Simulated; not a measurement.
# BaTaO3: one candidate of a structure search, part 2 of 2

The task: take a trial cell of BaTaO3 to zero force and stress.

DFT PBE, scalar-relativistic, plane waves, PAW. Earlier steps stand in the parts before.

## Step 5: Spin check on a coarse mesh

Contents of input.yaml:

```yaml
crystal:
  lattice:
    - [5.9928882183, 0.0, 0.0]
    - [-2.9964441091, 5.1899934391, 0.0]
    - [0.0, 0.0, 9.5220736212]
  atoms:
    - { symbol: Ba, position: [0.0, 0.0, 0.0] }
    - { symbol: Ba, position: [0.3333333333, 0.6666666667, 0.25] }
    - { symbol: Ba, position: [0.0, 0.0, 0.5] }
    - { symbol: Ba, position: [0.6666666667, 0.3333333333, 0.75] }
    - { symbol: Ta, position: [0.6666666667, 0.3333333333, 0.1152120012], spin: 1.0 }
    - { symbol: Ta, position: [0.6666666667, 0.3333333333, 0.3847879988], spin: 1.0 }
    - { symbol: Ta, position: [0.3333333333, 0.6666666667, 0.6152120012], spin: 1.0 }
    - { symbol: Ta, position: [0.3333333333, 0.6666666667, 0.8847879988], spin: 1.0 }
    - { symbol: O, position: [0.5, 0.0, 0.0] }
    - { symbol: O, position: [0.0, 0.5, 0.0] }
    - { symbol: O, position: [0.5, 0.5, 0.0] }
    - { symbol: O, position: [0.825192358, 0.650384716, 0.25] }
    - { symbol: O, position: [0.349615284, 0.174807642, 0.25] }
    - { symbol: O, position: [0.825192358, 0.174807642, 0.25] }
    - { symbol: O, position: [0.5, 0.0, 0.5] }
    - { symbol: O, position: [0.0, 0.5, 0.5] }
    - { symbol: O, position: [0.5, 0.5, 0.5] }
    - { symbol: O, position: [0.174807642, 0.349615284, 0.75] }
    - { symbol: O, position: [0.650384716, 0.825192358, 0.75] }
    - { symbol: O, position: [0.174807642, 0.825192358, 0.75] }
basis:
  ecutwfc: 420
kpoints:
  mp_grid: { grid: [3, 3, 2] }
hamiltonian:
  xc: pbe
scf:
  occupations: { method: gaussian, width: 0.1 }
  lower_state_search: "off"
output:
  forces: true
  stress: true
  eigenvalues: true
  populations: true
magnetization:
  spin_polarized: true
```

Command:

```console
$ dft run input.yaml --threads 1 --pin off --max-ram 2560MiB --backend cpu --events-out ev --progress --plain --runs-dir out
```

The log of the run, shortened:

```text
[...]
SCF converged after 17 iterations
Magnetization: -0.0000 μB (82.0000 up, 82.0000 down)
Absolute magnetization: 0.0000 μB (∫|ρ↑−ρ↓|, with the PAW one-centre terms)
Spin contamination: 0.0000 ħ² per cell (⟨S²⟩ above its minimum at these occupations)
[...]
Free energy (F): -70362.360503 eV
[...]
E sigma→0 (E₀):  -70362.344900 eV
Entropy (-TS):   -0.031208 eV (-1.560 meV/atom)
Fermi energy:    13.420610 eV
[...]
--- Forces (eV/Å), atoms counted from 1 ---
  atom   1  Ba     0.00000000    -0.00000000    -0.00000000
  atom   2  Ba     0.00000000    -0.00000000     0.00000000
  atom   3  Ba     0.00000000     0.00000000     0.00000000
  atom   4  Ba    -0.00000000     0.00000000     0.00000000
  atom   5  Ta    -0.00000000     0.00000000     0.03237117
  atom   6  Ta    -0.00000000     0.00000000    -0.03237117
[...]
       -0.000000       0.230325       0.000000
        0.000000       0.000000      -0.382803
  P = ⅓ Tr σ = 0.0259 GPa (0.259 kbar)
--- Band table (eV; the first three rows and the last of 12) ---
[...]
--- Löwdin populations: 20 sites ---
  site symbol       q [e]    m [muB]
     0     Ba      8.2312    -0.0000
     1     Ba      8.2267    -0.0000
     2     Ba      8.2312    -0.0000
     3     Ba      8.2267    -0.0000
     4     Ta     11.7787    -0.0000
     5     Ta     11.7787    -0.0000
     6     Ta     11.7787    -0.0000
     7     Ta     11.7787    -0.0000
     8      O      6.8503     0.0000
     9      O      6.8503     0.0000
    10      O      6.8503     0.0000
    11      O      6.8806     0.0000
    12      O      6.8806     0.0000
    13      O      6.8806     0.0000
    14      O      6.8503     0.0000
    15      O      6.8503     0.0000
    16      O      6.8503     0.0000
    17      O      6.8806     0.0000
    18      O      6.8806     0.0000
    19      O      6.8806     0.0000
  spilling = 0.009660 (of n_electrons = 164.000000)
```

It took 71 s on 1 thread of Intel Xeon at 2.50GHz (Skylake/Cascade Lake), shared host; peak memory 0.85 GiB.

Site by site:

```tsv
atom	Löwdin electrons
Ba1	8.23
Ba2	8.23
Ba3	8.23
Ba4	8.23
Ta5	11.78
Ta6	11.78
Ta7	11.78
Ta8	11.78
O9	6.85
O10	6.85
O11	6.85
O12	6.88
O13	6.88
O14	6.88
O15	6.85
O16	6.85
O17	6.85
O18	6.88
O19	6.88
O20	6.88
```

The Löwdin counts miss 1.58 of the 164 electrons, which the atomic orbitals do not span, so they are no charges.

The same cell is solved with trial moments on Ta. The largest site moment that stays is 0.00 μB and the cell's total 0.00 μB. The workflow keeps spin only above 0.25 μB on a site, so the next run goes without spin.

## Step 6: Full relaxation

The end of the coarse run is made exact in the group found at a tolerance of 0.06 Å and reduced to its primitive cell.

input.yaml, as its differences from that of step 5:

```diff
@@ -10,6 +10,6 @@
     - { symbol: Ba, position: [0.6666666667, 0.3333333333, 0.75] }
-    - { symbol: Ta, position: [0.6666666667, 0.3333333333, 0.1152120012], spin: 1.0 }
-    - { symbol: Ta, position: [0.6666666667, 0.3333333333, 0.3847879988], spin: 1.0 }
-    - { symbol: Ta, position: [0.3333333333, 0.6666666667, 0.6152120012], spin: 1.0 }
-    - { symbol: Ta, position: [0.3333333333, 0.6666666667, 0.8847879988], spin: 1.0 }
+    - { symbol: Ta, position: [0.6666666667, 0.3333333333, 0.1152120012] }
+    - { symbol: Ta, position: [0.6666666667, 0.3333333333, 0.3847879988] }
+    - { symbol: Ta, position: [0.3333333333, 0.6666666667, 0.6152120012] }
+    - { symbol: Ta, position: [0.3333333333, 0.6666666667, 0.8847879988] }
     - { symbol: O, position: [0.5, 0.0, 0.0] }
@@ -29,3 +29,3 @@
 kpoints:
-  mp_grid: { grid: [3, 3, 2] }
+  mp_grid: { grid: [6, 6, 4] }
 hamiltonian:
@@ -34,3 +34,2 @@
   occupations: { method: gaussian, width: 0.1 }
-  lower_state_search: "off"
 output:
@@ -39,4 +38,6 @@
   eigenvalues: true
-  populations: true
-magnetization:
-  spin_polarized: true
+relax:
+  adjacent_minimum: "off"
+  f_tol: 0.01
+  max_steps: 80
+  cell: { stress_tol: 0.05 }
```

Command:

```console
$ dft run input.yaml --threads 1 --pin off --max-ram 2560MiB --backend cpu --events-out ev --progress --plain --runs-dir out
```

The log of the run:

```text
Warning: RAYON_NUM_THREADS=1 ignored (pool sized by the plan → 1); use --threads N
Engine: dft, x86_64-unknown-linux-gnu
Pseudopotentials: kind: paw
Pseudopotential: Ba, paw, valence charge 10, recommended cutoff 420 eV (normal), Ba.paw
Pseudopotential: Ta, paw, valence charge 13, recommended cutoff 420 eV (normal), Ta.paw
Pseudopotential: O, paw, valence charge 6, recommended cutoff 420 eV (normal), O.paw
Functional definition: PBE
  parameter kappa = 0.804
  parameter beta = 0.06672455060314922
  exchange = pbe_x(kappa = kappa, mu = beta*pi^2/3)
  correlation = pbe_c(beta = beta)
Crystal: 20 atoms, lattice volume = 296.166 Å³
Basis set: ecut = 420 eV, 5761 PW (Γ), exchange–correlation on 90×90×128 points (8 copies of the dense FFT grid, shifted against one another)
Bands: 102, of which v1, the nominal top of the filled ones, is band 82 counted from 1 (81 counted from 0)
Symmetry: 24 space group operations
Space group: P63/mmc (ITA 194), of the structure as read, at distance tolerance 6.7e-5 Å
k-points: 21 of 144
Non-local potential: Ba, projectors of the file, l = 0: 3, l = 1: 2, l = 2: 2, l = 3: 2
Non-local potential: Ta, projectors of the file, l = 0: 3, l = 1: 2, l = 2: 2, l = 3: 1
Non-local potential: O, projectors of the file, l = 0: 2, l = 1: 2, l = 2: 1
PAW form: soft (Blöchl's): semilocal exchange-correlation on the pseudo side does not see the compensation charge
PAW one-centre angular grid: Ba, 194 points (default); XC on 64 Gauss nodes
PAW one-centre angular grid: Ta, 590 points (default); XC on 64 Gauss nodes
PAW one-centre angular grid: O, 110 points (default); XC on 64 Gauss nodes
Initial density: superposition of atomic densities (neutral atoms: chi_scale 0, normalization atom), corrected by the library's trained network
Initial wavefunctions: pseudopotential atomic-orbital guess
Functional: x = pbe(κ = 0.804, μ = 0.2195149727645171), c = pbe(β = 0.06672455060314922)
SCF iter   1: F=—  HF=-70362.309546 eV  |F-HF|=—  |Δ(HF+E_count)|=         —  Δρ=6.54e-3  dr2=7.55e-2  ethr=1.77e-3  ⟨swp⟩=8.7  Hψ=10301  notcnv=0  defer=4
preconditioner: auto → Kerker (q_TF=auto, 2.472 Å⁻¹)  [metal: Δε(μ)=0.033 eV  Ē_g=12.216 eV  σ=0.100 eV  W_gap=0.19  n_scr=72 (ndim 8)  ℏωp=24.0 eV  f_vac=0.002  D(μ)=3.89/eV (n_scr^D=22)]
SCF iter   2: F=—  HF=-70362.301030 eV  |F-HF|=—  |Δ(HF+E_count)|=   8.52e-3  Δρ=3.25e-3  dr2=2.43e-2  ethr=4.60e-5  ⟨swp⟩=2.0  Hψ=3632  notcnv=0  defer=4
SCF iter   3: F=—  HF=-70362.296477 eV  |F-HF|=—  |Δ(HF+E_count)|=   4.55e-3  Δρ=8.88e-4  dr2=4.71e-3  ethr=1.48e-5  ⟨swp⟩=2.0  Hψ=2995  notcnv=0  defer=4
SCF iter   4: F=—  HF=-70362.295373 eV  |F-HF|=—  |Δ(HF+E_count)|=   1.10e-3  Δρ=3.76e-4  dr2=1.46e-3  ethr=2.87e-6  ⟨swp⟩=2.3  Hψ=2916  notcnv=0  defer=4
SCF iter   5: F=—  HF=-70362.294853 eV  |F-HF|=—  |Δ(HF+E_count)|=   5.20e-4  Δρ=1.77e-4  dr2=1.77e-4  ethr=8.89e-7  ⟨swp⟩=2.0  Hψ=3375  notcnv=0  defer=4
SCF iter   6: F=—  HF=-70362.294809 eV  |F-HF|=—  |Δ(HF+E_count)|=   4.40e-5  Δρ=8.05e-5  dr2=2.62e-5  ethr=1.08e-7  ⟨swp⟩=2.0  Hψ=3291  notcnv=0  defer=4
SCF iter   7: F=—  HF=-70362.295012 eV  |F-HF|=—  |Δ(HF+E_count)|=   2.03e-4  Δρ=3.11e-5  dr2=4.67e-6  ethr=1.60e-8  ⟨swp⟩=2.0  Hψ=3141  notcnv=0  defer=7
SCF iter   8: F=—  HF=-70362.295011 eV  |F-HF|=—  |Δ(HF+E_count)|=   8.80e-7  Δρ=8.27e-6  dr2=4.30e-7  ethr=2.85e-9  ⟨swp⟩=2.0  Hψ=3185  notcnv=0  defer=10
SCF iter   9: F=-70362.295011 eV  HF=-70362.295011 eV  |F-HF|=5.57e-9  |Δ(HF+E_count)|=   4.60e-9  Δρ=2.53e-6  dr2=4.20e-8  ethr=6.10e-11  ⟨swp⟩=12.9  Hψ=11490  notcnv=0
SCF 1 converged in 9 iterations: F = -70362.295011 eV  dr2 = 4.20e-8
relax step   1: F+E_penalty+E_count = -70362.29501122 eV  Δ(F+E_penalty+E_count) = +0.000e0 eV  max|allowed force component| = 4.310e-1 eV/Å  Δτ_max = 0.0000 Å  P = +0.165 GPa  Ω = 296.166 Å³  (9 SCF iters, dr2 threshold 1.00e-7 eV, accepted)
[... from here on, the SCF cycles and remarks between the steps are left out ...]
relax step   2: F+E_penalty+E_count = -70362.30640286 eV  Δ(F+E_penalty+E_count) = -1.139e-2 eV  max|allowed force component| = 9.850e-2 eV/Å  Δτ_max = 0.0094 Å  P = +0.351 GPa  Ω = 295.779 Å³  energy of the carried Pulay correction = +1.202e-3 eV  (7 SCF iters, dr2 threshold 2.00e-6 eV, accepted)
relax step   3: F+E_penalty+E_count = -70362.30577252 eV  Δ(F+E_penalty+E_count) = +6.303e-4 eV  max|allowed force component| = 2.486e-2 eV/Å  Δτ_max = 0.0092 Å  P = -0.395 GPa  Ω = 297.775 Å³  energy of the carried Pulay correction = -4.994e-3 eV  (6 SCF iters, dr2 threshold 2.00e-6 eV, accepted)
relax step   4: F+E_penalty+E_count = -70362.31063635 eV  Δ(F+E_penalty+E_count) = -4.864e-3 eV  max|allowed force component| = 8.818e-3 eV/Å  Δτ_max = 0.0043 Å  P = +0.040 GPa  Ω = 296.607 Å³  energy of the carried Pulay correction = -1.371e-3 eV  (6 SCF iters, dr2 threshold 4.46e-7 eV, accepted)
relax step   5: F+E_penalty+E_count = -70362.31045210 eV  Δ(F+E_penalty+E_count) = +1.843e-4 eV  max|allowed force component| = 2.454e-2 eV/Å  Δτ_max = 0.0020 Å  P = +0.098 GPa  Ω = 296.685 Å³  energy of the carried Pulay correction = -1.616e-3 eV  (6 SCF iters, dr2 threshold 2.23e-8 eV, accepted)
relax step   6: F+E_penalty+E_count = -70362.31027846 eV  Δ(F+E_penalty+E_count) = +1.736e-4 eV  max|allowed force component| = 1.875e-3 eV/Å  Δτ_max = 0.0010 Å  P = +0.004 GPa  Ω = 296.777 Å³  energy of the carried Pulay correction = -1.900e-3 eV  (6 SCF iters, dr2 threshold 3.76e-8 eV, accepted)
relax step   7: F+E_penalty+E_count = -70362.31303681 eV  Δ(F+E_penalty+E_count) = -2.758e-3 eV  max|allowed force component| = 1.867e-3 eV/Å  Δτ_max = 0.0000 Å  P = +0.018 GPa  Ω = 296.777 Å³  stress off target by 3.62e-2 GPa  SCF on the basis re-selected at this cell (its energy is not comparable with the rows above)  (6 SCF iters)
basis re-selected at this cell: Δ(F+E_penalty+E_count) = -2.758e-3 eV, ΔP = +0.014 GPa vs the last step (what re-selecting the basis moved, of the pressure what is left beyond the Pulay correction that the steps carried, after the strain that the cell walked since its last selection, with what the two solves' SCF thresholds leave and, on support functions, any second-order correction that the steps lacked; it is no measure of the basis error at this ecutwfc). This SCF's stress stands 3.62e-2 GPa from its target on what of the cell is left free (relax.cell.stress_tol is 5.00e-2 GPa) and its largest allowed force component is 1.87e-3 eV/Å (relax.f_tol is 1.00e-2 eV/Å): within both
SCF converged after 6 iterations
Free energy (F): -70362.313037 eV
Harris-Foulkes:  -70362.313037 eV  (|F-HF|=2.91e-11)
Internal energy: -70362.296357 eV  (E = F + TS)
E sigma→0 (E₀):  -70362.304697 eV
Entropy (-TS):   -0.016680 eV (-0.834 meV/atom)
Fermi energy:    13.350873 eV
--- Per-component energies (eV) ---
  E_band       = -683.277460
  E_kinetic    = 4246.145825
  E_local      = -9180.024546  (includes V_loc(G=0)·N_el)
  E_nonlocal   = 860.325398
  E_hartree    = 3456.426144
  E_xc         = -2440.341715
  E_vxc        = -2499.893398  (∫ρ·V_xc dr)
  E_paw        = -56386.177543  (= ΣΔE_a)
  E_vpaw       = -1022.713405  (= ΣTr[D̂ρ^β])
  E_aug_tail   = 0.030257  (compensation charges beyond the density's cutoff)
  E_ewald      = -10918.680177
  E_smearing   = -0.016680  (= −TS)
  E_closure    = -0.000000  (closes the sum)
  Σ components = -70362.313037   (vs F -70362.313037, Δ=0.00e0)
--- Forces (eV/Å), atoms counted from 1 ---
  atom   1  Ba    -0.00000000     0.00000000    -0.00000000
  atom   2  Ba     0.00000000     0.00000000     0.00000000
  atom   3  Ba    -0.00000000     0.00000000     0.00000000
  atom   4  Ba    -0.00000000     0.00000000    -0.00000000
  atom   5  Ta     0.00000000    -0.00000000    -0.00186659
  atom   6  Ta     0.00000000    -0.00000000     0.00186659
  atom   7  Ta    -0.00000000     0.00000000    -0.00186659
  atom   8  Ta    -0.00000000     0.00000000     0.00186659
  atom   9  O     -0.00000000    -0.00000000     0.00000000
  atom  10  O      0.00000000     0.00000000    -0.00000000
  atom  11  O      0.00000000     0.00000000     0.00000000
  atom  12  O      0.00000000     0.00087348     0.00000000
  atom  13  O     -0.00075646    -0.00043674     0.00000000
  atom  14  O      0.00075646    -0.00043674     0.00000000
  atom  15  O     -0.00000000    -0.00000000     0.00000000
  atom  16  O      0.00000000    -0.00000000    -0.00000000
  atom  17  O      0.00000000     0.00000000    -0.00000000
  atom  18  O     -0.00000000    -0.00087348    -0.00000000
  atom  19  O      0.00075646     0.00043674    -0.00000000
  atom  20  O     -0.00075646     0.00043674    -0.00000000
  max |Σ_I F_I| component: 1.05e-17 eV/Å
--- Stress (GPa, compression-positive) ---
        0.036204      -0.000000       0.000000
       -0.000000       0.036204      -0.000000
        0.000000      -0.000000      -0.018825
  P = ⅓ Tr σ = 0.0179 GPa (0.179 kbar)
--- Band table (eV; the first three rows and the last of 21) ---
  k-point 0: bands = ["-56.3341", "-56.3337", "-56.2293", "-56.2289", "-23.3701", "-23.3448", "-23.1236", "-23.1236", "-23.0886", "-23.0886", "-22.9316", "-22.9316", "-22.8948", "-22.8948", "-22.1952", "-22.1614", "-15.3824", "-15.3488", "-15.1902", "-15.1806", "-7.1548", "-6.8334", "-6.6408", "-6.6408", "-6.4377", "-6.4377", "-6.3523", "-6.0439", "-6.0439", "-5.8410", "-5.8410", "-5.7464", "-0.9312", "-0.9312", "-0.8485", "-0.8161", "-0.8161", "-0.4816", "-0.4816", "-0.4339", "-0.4339", "-0.4133", "-0.3729", "-0.2490", "5.4151", "5.4862", "6.0010", "6.0010", "6.1611", "6.1611", "6.6813", "6.8067", "6.8067", "6.8089", "7.0880", "7.0880", "7.2617", "7.2617", "7.5145", "7.5331", "7.5331", "7.5429", "7.9162", "7.9162", "7.9291", "8.2736", "8.2736", "8.5789", "8.7756", "8.7756", "8.8673", "8.9749", "8.9749", "9.3933", "9.3933", "9.4285", "9.5680", "9.6555", "9.6555", "9.7777", "11.5972", "13.1719", "13.1719", "13.5526", "13.5526", "13.5996", "14.9130", "14.9130", "14.9694", "14.9694", "15.3537", "15.3580", "15.4226", "15.4226", "15.9160", "15.9160", "16.2239", "16.6706", "16.9445", "16.9643", "16.9643", "17.0996"]
[... 3 lines left out ...]
--- Relaxed structure (6 steps of the walk, 6 accepted, 1 SCFs on fresh bases) ---
  F+E_penalty+E_count = -70362.31303681 eV   max|allowed force component| = 1.867e-3 eV/Å   (the final SCF, on the basis selected at the relaxed cell)
  cell:  # Å, volume = 296.7768 Å³
    - [6.011253344006647, -2.8956181124622794e-11, 0.0]
    - [-3.0056266719782467, 5.205898104508392, 0.0]
    - [0.0, 0.0, 9.483514279214432]
  atoms:
    - { symbol: Ba, position: [3.052318320277637e-20, 3.0290850432805444e-20, 1.1386198170864978e-21] }
    - { symbol: Ba, position: [0.33333333333333326, 0.6666666666666669, 0.25] }
    - { symbol: Ba, position: [3.052318320277631e-20, 3.02908504328055e-20, 0.5] }
    - { symbol: Ba, position: [0.6666666666666667, 0.3333333333333334, 0.75] }
    - { symbol: Ta, position: [0.6666666666666667, 0.3333333333333334, 0.11627540085527056] }
    - { symbol: Ta, position: [0.6666666666666667, 0.3333333333333334, 0.3837245991447294] }
    - { symbol: Ta, position: [0.33333333333333326, 0.6666666666666669, 0.6162754008552705] }
    - { symbol: Ta, position: [0.33333333333333326, 0.6666666666666669, 0.8837245991447296] }
    - { symbol: O, position: [0.4999999999999999, 3.02908499685061e-20, 1.138619817086522e-21] }
    - { symbol: O, position: [0.0, 0.5, 1.1386198170865919e-21] }
    - { symbol: O, position: [0.49999999999999994, 0.5000000000000001, 1.1386198170865219e-21] }
    - { symbol: O, position: [0.8254855485833705, 0.6509710971667412, 0.25] }
    - { symbol: O, position: [0.34902890283325894, 0.1745144514166295, 0.25] }
    - { symbol: O, position: [0.8254855485833704, 0.17451445141662947, 0.25] }
    - { symbol: O, position: [0.4999999999999999, 3.02908499685061e-20, 0.5] }
    - { symbol: O, position: [0.0, 0.5, 0.5] }
    - { symbol: O, position: [0.49999999999999994, 0.5000000000000001, 0.5] }
    - { symbol: O, position: [0.1745144514166294, 0.34902890283325894, 0.75] }
    - { symbol: O, position: [0.6509710971667408, 0.8254855485833704, 0.75] }
    - { symbol: O, position: [0.17451445141662944, 0.8254855485833706, 0.75] }
```

Run time: 8.3 min. Hardware: 1 thread of Intel Xeon at 2.50GHz (Skylake/Cascade Lake), shared host; peak memory 0.88 GiB.

Relaxation path:

| step | E - E(step 1) (eV/cell) | largest force component (eV/Å) | pressure (GPa) | volume (Å³) |
| --- | --- | --- | --- | --- |
| 1 | 0.0000 | 0.4310 | 0.17 | 296.17 |
| 2 | -0.0114 | 0.0985 | 0.35 | 295.78 |
| 3 | -0.0108 | 0.0249 | -0.39 | 297.77 |
| 4 | -0.0156 | 0.0088 | 0.04 | 296.61 |
| 5 | -0.0154 | 0.0245 | 0.10 | 296.69 |
| 6 | -0.0153 | 0.0019 | 0.00 | 296.78 |
| 7 | -0.0180 | 0.0019 | 0.02 | 296.78 |

Step 1 is the start. Step 7 repeats the geometry before it on a plane-wave basis chosen anew for that cell, so its energy need not be comparable with the rows above.

|  | before | after | change |
| --- | --- | --- | --- |
| a (Å) | 5.993 | 6.011 | +0.3 % |
| b (Å) | 5.993 | 6.011 | +0.3 % |
| c (Å) | 9.522 | 9.484 | -0.4 % |
| volume (Å³/atom) | 14.81 | 14.84 | +0.2 % |
| shortest distance (Å) | 2.049 | 2.056 | +0.4 % |
| space group (0.01 Å) | P6_3/mmc | P6_3/mmc | same |

The run keeps the 24 symmetry operations of the start, so it could not have lowered the symmetry.

## Step 7: Summary of results

This closing draws on all 2 parts.

| quantity | value |
| --- | --- |
| symmetry at the end (tolerance 0.05 Å) | space group P6_3/mmc (No. 194) |
| conventional cell | a = 6.011 Å, b = 6.011 Å, c = 9.484 Å, α = 90.00°, β = 90.00°, γ = 120.00° |
| volume | 14.84 Å³/atom |
| energy over the elements (uncorrected; H, N, O, F and Cl as molecules) | -2.78 eV/atom |
| gap on the mesh | none (metal) |

In words: The space group P6_3/mmc (No. 194) is kept, at nearly the size of the first guess. It lies below the elements, which doesn't yet make it stable: competing phases were not computed in this session. No finished test with a distortion of lower symmetry is shown, so the end may be a saddle point. The runs treat Ta without spin-orbit coupling. Other magnetic orders were not searched.
